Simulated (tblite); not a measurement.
# NbNH2SCl2 (SMILES [NH2][Nb](=[S])([Cl])[Cl]) at GFN1-xTB

What is the energy change on altering one bond length of NbNH2SCl2 at GFN1-xTB? 

Program for the calculation: tblite 0.8.0.

4 further runs of the same task are left out: 4 set aside as unsound or not needed.

### Step 1. The system as given

The species is NbNH2SCl2 (7 atoms), meant as a singlet with charge 0. As SMILES, `[NH2][Nb](=[S])([Cl])[Cl]`. The coordinates come from a PBE0-D4/def2-TZVP relaxation. This is one conformer, not always the lowest.

Bond lengths: N1–Nb2 1.931 Å, Nb2–S3 2.125 Å, Nb2–Cl4 2.286 Å, Nb2–Cl5 2.286 Å, N1–H6 1.013 Å, N1–H7 1.009 Å. Angles: N1–Nb2–S3 104.7°, N1–Nb2–Cl4 109.5°, N1–Nb2–Cl5 109.5°, S3–Nb2–Cl4 111.0°, S3–Nb2–Cl5 111.0°, Cl4–Nb2–Cl5 111.0°, Nb2–N1–H6 121.8°, Nb2–N1–H7 127.0°, H6–N1–H7 111.2°.

### Step 2. Energy and gradient at GFN1-xTB

The input, script.py:

```python
import json
import numpy as np
from ase import Atoms
from tblite.ase import TBLite
from ase.units import kJ, mol as mol_
from ase.units import Debye

system = Atoms(
    symbols=["N", "Nb", "S", "Cl", "Cl", "H", "H"],
    positions=[
        [-0.646400, 0.542000, 0.883600],
        [0.387600, -0.331300, -0.493500],
        [1.662100, -1.667900, 0.556800],
        [-1.014700, -1.468900, -1.895500],
        [1.603500, 1.228400, -1.640300],
        [-1.345700, 1.241700, 0.664100],
        [-0.585300, 0.388000, 1.879100],
    ],
)
start = system.get_positions()

system.calc = TBLite(method="GFN1-xTB", accuracy=0.1, spin_polarization=1.0, verbosity=0)
print(f"Energy: {system.get_potential_energy() / (kJ / mol_):.6f} kJ/mol")
print(f"Dipole: {np.linalg.norm(system.get_dipole_moment()) / Debye:.4f} D")
for a, q in zip(system, system.get_charges()):
    print(f"{a.symbol}{a.index + 1} {q:+.4f}")
print("Forces (eV/angstrom):")
for a, F in zip(system, system.get_forces()):
    print(f"{a.symbol:<2} {F[0]:11.6f} {F[1]:11.6f} {F[2]:11.6f}")
json.dump(dict(energy=system.get_potential_energy(), forces=system.get_forces().tolist(), dipole=system.get_dipole_moment().tolist(), charges=system.get_charges().tolist(),
               symbols=system.get_chemical_symbols(), start=start.tolist(), final=system.positions.tolist()), open("results.json", "w"))
```

The run is started by

```
$ python script.py
```

What it wrote:

```text
Energy: -48577.325411 kJ/mol
Dipole: 4.8893 D
N1 -0.5704
Nb2 +1.0696
S3 -0.2395
Cl4 -0.3606
Cl5 -0.3606
H6 +0.2321
H7 +0.2296
Forces (eV/angstrom):
N     0.576595   -0.491763   -0.719829
Nb   -1.289261    1.298366   -0.493582
S     0.603748   -0.634927    0.516058
Cl    0.322016    0.204212    0.349474
Cl   -0.225106   -0.359507    0.296245
H     0.086428   -0.091864    0.083654
H    -0.074420    0.075484   -0.032020
```

It took 0.22 s on 1 thread of Intel Xeon at 2.70GHz, shared host.

### Step 3. The distorted shape

The input, job.py:

```python
# GFN1-xTB energy and gradient
import json
import numpy as np
from tblite.interface import Calculator

symbols = ["N", "Nb", "S", "Cl", "Cl", "H", "H"]
numbers = np.array([7, 41, 16, 17, 17, 1, 1])
positions = np.array([  # bohr
    [-1.279252, 1.169744, 0.729130],
    [0.674725, -0.480554, -1.873212],
    [3.083181, -3.006362, 0.111568],
    [-1.975238, -2.630306, -4.522608],
    [2.972443, 2.466852, -4.040350],
    [-2.600737, 2.491986, 0.314335],
    [-1.106057, 0.733214, 3.550984],
])

tb = Calculator("GFN1-xTB", numbers, positions, charge=0, uhf=0)
tb.set("verbosity", 0)
tb.set("accuracy", 0.1)
tb.add("spin-polarization", 1.0)
sp = tb.singlepoint()

print(f"E(total): {sp.get('energy') * 2625.4996:.8f} kJ/mol")
eps = np.atleast_2d(sp.get("orbital-energies")) * 27.211386
occ = np.atleast_2d(sp.get("orbital-occupations"))
filled = occ.sum(axis=0) if eps.shape[0] == 1 else occ[0]
homo = np.nonzero(filled > 0.5)[0].max()
print("  MO   occupation   energy/eV")
for i in range(max(0, homo - 4), min(eps.shape[1], homo + 5)):
    print(f"{i + 1:4d} {filled[i]:10.4f} {eps[0, i]:12.4f}")
mu = sp.get("dipole") * 2.541746
print(f"Dipole moment: {np.linalg.norm(mu):.4f} D, components " + " ".join(f"{c:.4f}" for c in mu))
q = sp.get("charges")
g = sp.get("gradient")
print("atom     charge      dE/dx        dE/dy        dE/dz   (Eh/bohr)")
for i, s in enumerate(symbols):
    print(f"{s:<2}{i + 1:<3} {q[i]:9.4f} {g[i, 0]:12.7f} {g[i, 1]:12.7f} {g[i, 2]:12.7f}")
print(f"gradient norm {np.linalg.norm(g):.6f} Eh/bohr")
out = {k: np.asarray(sp.get(k)).tolist() for k in ("energy", "gradient", "charges", "dipole", "orbital-energies", "orbital-occupations")}
out.update(symbols=symbols, positions=(positions * 0.529177210903).tolist())
json.dump(out, open("results.json", "w"))
```

The run is started by

```
$ python job.py
```

What it wrote:

```text
E(total): -48369.18158234 kJ/mol
  MO   occupation   energy/eV
  12     1.0000     -12.9113
  13     1.0000     -12.1442
  14     1.0000     -11.9511
  15     1.0000     -11.8051
  16     1.0000     -11.7684
  17     0.0000      -9.6873
  18     0.0000      -9.3727
  19     0.0000      -8.5784
  20     0.0000      -8.5222
Dipole moment: 4.8393 D, components -2.8041 2.4275 3.1085
atom     charge      dE/dx        dE/dy        dE/dz   (Eh/bohr)
N 1     -0.5106   -0.0224555    0.0288361   -0.0739084
Nb2      1.0655    0.0259903   -0.0256345    0.0042721
S 3     -0.2380   -0.0130036    0.0134853   -0.0091140
Cl4     -0.3632   -0.0061265   -0.0040283   -0.0066947
Cl5     -0.3632    0.0044296    0.0068478   -0.0056680
H 6      0.2402    0.0013914   -0.0004901   -0.0090442
H 7      0.1692    0.0097743   -0.0190163    0.1001573
gradient norm 0.139115 Eh/bohr
```

Run time: 0.16 s. Hardware: 1 thread of Intel Xeon at 2.70GHz, shared host.

### Step 4. What came out

Level: GFN1-xTB.

```
                                                         quantity         value
                                        first shape: total energy  -18.50213 Eh
                                       first shape: dipole moment        4.89 D
                            first shape: largest force on an atom    1.895 eV/Å
                                    distorted shape: total energy  -18.42285 Eh
                                   distorted shape: dipole moment        4.84 D
                                     distorted shape: HOMO energy     -11.77 eV
                                     distorted shape: LUMO energy      -9.69 eV
                                   distorted shape: HOMO–LUMO gap       2.08 eV
                        distorted shape: largest force on an atom    5.266 eV/Å
energy change with the N1–H7 bond stretched from 1.009 to 1.514 Å      2.157 eV
```

**Reading.** With the N1–H7 bond stretched from 1.009 to 1.514 Å the energy rises by 2.16 eV (208 kJ/mol). The first shape isn't relaxed at this level, so the change isn't measured from a minimum. The largest force (first shape) is 1.90 eV/Å: the shape isn't a stationary point for this species at this level.
